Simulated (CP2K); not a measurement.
# CH4OSSi (SMILES O=CS[SiH3]) at GFN1-xTB

Aim: the energy difference between two shapes of CH4OSSi at GFN1-xTB, from 2 runs. 

The calculation is run with CP2K 2026.2.

2 further runs of the same task are left out: 1 that didn't finish, 1 set aside as unsound or not needed.

**1. Starting point**

CH4OSSi has 8 atoms, charge 0, and is taken as a singlet. SMILES: `O=CS[SiH3]`. Geometry: relaxed at GFN2-xTB. This is one conformer, not always the lowest.

Bond lengths: O1–C2 1.211 Å, C2–S3 1.709 Å, S3–Si4 2.214 Å, C2–H5 1.094 Å, Si4–H6 1.450 Å, Si4–H7 1.450 Å, Si4–H8 1.462 Å. Angles: O1–C2–S3 120.9°, C2–S3–Si4 88.0°, O1–C2–H5 123.6°, S3–C2–H5 115.5°, S3–Si4–H6 105.8°, S3–Si4–H7 105.8°, S3–Si4–H8 99.3°, H6–Si4–H7 120.3°, H6–Si4–H8 111.5°, H7–Si4–H8 111.5°.

**2. Energy and forces at GFN1-xTB**

molecule.xyz

```xyz
8

O      1.072400    -0.818430     0.768650
C      1.516620     0.171430     0.231260
S      0.503220     1.212970    -0.667360
Si    -1.183420    -0.136210    -0.178900
H      2.568960     0.465330     0.278820
H     -1.344170    -0.063030     1.260610
H     -0.875780    -1.401240    -0.818040
H     -2.257830     0.569190    -0.875030
```

molecule.inp

```
&global
  project molecule
  run_type ENERGY_FORCE
  print_level MEDIUM
&end

&force_eval
  method Quickstep
  &dft
    &qs
      method XTB
      eps_default 1.0E-10
      &xtb
        gfn_type 1
        check_atomic_charges F
      &end
    &end
    &poisson
      periodic NONE
      poisson_solver ANALYTIC
    &end
    &scf
      scf_guess ATOMIC
      eps_scf 1.0E-06
      max_scf 80
      added_mos 8
      &diagonalization
        algorithm STANDARD
      &end
      &mixing
        method BROYDEN_MIXING
        alpha 0.3
        nbuffer 8
      &end
      &smear ON
        method FERMI_DIRAC
        electronic_temperature [K] 300
      &end
    &end
    &print
      &moments
        periodic F
        reference COM
        max_moment 1
      &end
      &mo ON
        energies T
        occupation_numbers T
        ndigits 6
        &each
          qs_scf 0
        &end
        add_last NUMERIC
      &end
      &hirshfeld OFF
      &end
    &end
  &end
  &subsys
    &cell
      abc 20.8 18.6 18.1
      periodic NONE
    &end
    &topology
      coord_file_name molecule.xyz
      coord_file_format XYZ
      &center_coordinates
      &end
    &end
  &end
  &print
    &forces ON
    &end
  &end
&end
```

Command:

```console
$ OMP_NUM_THREADS=1 cp2k.psmp molecule.inp > molecule.out
```

What it wrote, shortened:

```text
CP2K| version string:                                       CP2K version 2026.2
[...]
 GLOBAL| Method name                                                        CP2K
[...]
 GLOBAL| Run type                                                   ENERGY_FORCE
[...]
                             - Atoms:                                          8
[...]
                             - Spherical basis functions:                     34
[...]
 Number of electrons:                                                         24
[...]
     1 NoMix/Diag. 0.30E+00    0.0     1.24947478       -14.3259165872 -1.43E+01
[...]
    60 Broy./Diag. 0.30E+00    0.0     0.00000032       -14.5621467463 -1.81E-07
  *** SCF run converged in    60 steps ***
[...]
  Fermi energy:                                                -0.33304386609635
[...]
 TB_DIPOLE| Moment [Debye]          0.41666512       1.30345406      -0.74590025
 TB_DIPOLE| Derivative [a.u.]       0.00000000       0.00000000       0.00000000
[...]
 ENERGY| Total FORCE_EVAL ( QS ) energy [hartree]            -14.562146161925130
 FORCES| Atomic forces [hartree/bohr]
 FORCES|   Atom     x               y               z               |f|
 FORCES|      1 -1.10785433E-02 -1.00115322E-02  3.94247968E-03   1.54437056E-02
 FORCES|      2  1.09230758E-03  7.75464815E-03 -4.74098303E-03   9.15448654E-03
 FORCES|      3 -1.38126312E-02 -4.79866021E-04 -2.81040482E-03   1.41038090E-02
 FORCES|      4  2.97713819E-02  1.16867225E-02 -8.12431930E-04   3.19933541E-02
 FORCES|      5  4.34439394E-03 -1.62192525E-03  2.02359200E-03   5.05957753E-03
 FORCES|      6 -3.78821485E-03 -3.56334851E-03 -3.96568991E-03   6.54023859E-03
 FORCES|      7 -5.45081010E-03  1.19657290E-03  3.41564129E-03   6.54291394E-03
 FORCES|      8 -1.07788391E-03 -4.96127161E-03  2.94779673E-03   5.87073720E-03
 FORCES| Sum     1.19695920E-16  9.62771529E-17  9.97465999E-17
 FORCES| Total atomic force                                       1.83155092E-16
[...]
```

Run time: 0.4 s. Hardware: 1 thread of Arm Neoverse V1, shared host.

**3. The distorted shape at the same level**

molecule.xyz

```xyz
8

O      1.001216    -0.801378     0.851976
C      1.540587     0.216328     0.184784
S      0.519977     1.188540    -0.672940
Si    -1.194741    -0.130455    -0.245546
H      2.611925     0.476502     0.285015
H     -1.338229    -0.110958     1.307465
H     -0.869831    -1.373340    -0.851574
H     -2.270044     0.581729    -0.812033
```

molecule.inp

```
&GLOBAL
    PROJECT molecule
    RUN_TYPE ENERGY_FORCE
    PRINT_LEVEL MEDIUM
&END GLOBAL

&FORCE_EVAL
    METHOD QS
    &DFT
        CHARGE 0
        MULTIPLICITY 1
        &QS
            METHOD XTB
            EPS_DEFAULT 1.0E-10
            &XTB
                GFN_TYPE 1
                CHECK_ATOMIC_CHARGES F
            &END XTB
        &END QS
        &POISSON
            PERIODIC NONE
            POISSON_SOLVER ANALYTIC
        &END POISSON
        &SCF
            SCF_GUESS ATOMIC
            EPS_SCF 1.0E-06
            MAX_SCF 80
            ADDED_MOS 8
            &DIAGONALIZATION
                ALGORITHM STANDARD
            &END DIAGONALIZATION
            &MIXING
                METHOD BROYDEN_MIXING
                ALPHA 0.3
                NBUFFER 8
            &END MIXING
            &SMEAR ON
                METHOD FERMI_DIRAC
                ELECTRONIC_TEMPERATURE [K] 300
            &END SMEAR
        &END SCF
        &PRINT
            &MOMENTS
                PERIODIC F
                REFERENCE COM
                MAX_MOMENT 1
            &END MOMENTS
            &MO ON
                ENERGIES T
                OCCUPATION_NUMBERS T
                NDIGITS 6
                &EACH
                    QS_SCF 0
                &END EACH
                ADD_LAST NUMERIC
            &END MO
            &HIRSHFELD OFF
            &END HIRSHFELD
        &END PRINT
    &END DFT
    &SUBSYS
        &CELL
            ABC [angstrom] 20.9 18.6 18.2
            PERIODIC NONE
        &END CELL
        &TOPOLOGY
            COORD_FILE_NAME molecule.xyz
            COORD_FILE_FORMAT XYZ
            &CENTER_COORDINATES
            &END CENTER_COORDINATES
        &END TOPOLOGY
    &END SUBSYS
    &PRINT
        &FORCES ON
        &END FORCES
    &END PRINT
&END FORCE_EVAL
```

Command:

```console
$ OMP_NUM_THREADS=1 cp2k.psmp -i molecule.inp -o molecule.out
```

What it wrote, shortened:

```text
CP2K| version string:                                       CP2K version 2026.2
[...]
 GLOBAL| Method name                                                        CP2K
[...]
 GLOBAL| Run type                                                   ENERGY_FORCE
[...]
                             - Atoms:                                          8
[...]
                             - Spherical basis functions:                     34
[...]
 Number of electrons:                                                         24
[...]
     1 NoMix/Diag. 0.30E+00    0.0     1.32821748       -14.2652126792 -1.43E+01
[...]
    52 Broy./Diag. 0.30E+00    0.0     0.00000048       -14.5422241664 -4.43E-07
  *** SCF run converged in    52 steps ***
[...]
  Fermi energy:                                                -0.35523105683726
[...]
 TB_DIPOLE| Moment [Debye]          0.29854622       1.75340382      -1.60379268
 TB_DIPOLE| Derivative [a.u.]       0.00000000       0.00000000       0.00000000
[...]
 ENERGY| Total FORCE_EVAL ( QS ) energy [hartree]            -14.542224128705422
 FORCES| Atomic forces [hartree/bohr]
 FORCES|   Atom     x               y               z               |f|
 FORCES|      1  3.81013670E-02  7.25657010E-02 -5.72473053E-02   9.99737420E-02
 FORCES|      2 -2.89562139E-02 -8.38795609E-02  6.94269626E-02   1.12669189E-01
 FORCES|      3 -1.86769674E-02  1.91850232E-02 -2.13235285E-02   3.42284544E-02
 FORCES|      4  3.90281544E-02  3.30382897E-03  5.15772105E-02   6.47635759E-02
 FORCES|      5 -9.04689207E-03 -6.95808563E-03 -7.71359489E-04   1.14392398E-02
 FORCES|      6 -3.46397848E-03 -1.70594907E-03 -3.11972420E-02   3.14352877E-02
 FORCES|      7 -3.46868479E-03 -7.41385296E-03 -2.50210141E-03   8.55905961E-03
 FORCES|      8 -1.35167849E-02  4.90289537E-03 -7.96263658E-03   1.64361017E-02
 FORCES| Sum     2.79290480E-16  2.60208521E-17 -1.70002901E-16
 FORCES| Total atomic force                                       3.27995797E-16
[...]
```

Wall time 0.4 s (1 thread of Arm Neoverse V1, shared host).

**4. What came out**

Level: GFN1-xTB.

| quantity | value |
| --- | --- |
| first shape: total energy | -14.56215 Eh |
| first shape: dipole moment (from atomic charges alone) | 1.56 D |
| first shape: HOMO energy | -12.35 eV |
| first shape: LUMO energy | -8.17 eV |
| first shape: HOMO–LUMO gap | 4.18 eV |
| first shape: dispersion energy | -7.43 kJ/mol |
| first shape: largest force on an atom | 1.645 eV/Å |
| distorted shape: total energy | -14.54222 Eh |
| distorted shape: dipole moment (from atomic charges alone) | 2.39 D |
| distorted shape: HOMO energy | -12.44 eV |
| distorted shape: LUMO energy | -8.77 eV |
| distorted shape: HOMO–LUMO gap | 3.67 eV |
| distorted shape: dispersion energy | -7.43 kJ/mol |
| distorted shape: largest force on an atom | 5.794 eV/Å |
| energy change with the atoms displaced | 0.542 eV |

**Reading.** With the atoms displaced the energy rises by 0.54 eV (12.5 kcal/mol). The first shape isn't relaxed at this level, so the change isn't measured from a minimum. The largest force (first shape) is 1.65 eV/Å: the shape isn't a stationary point for this species at this level. The dipole (first shape) comes from point charges on the atoms alone, without atomic dipoles, so it is partial. The dipole (distorted shape) comes from point charges on the atoms alone, without atomic dipoles, so it is partial.
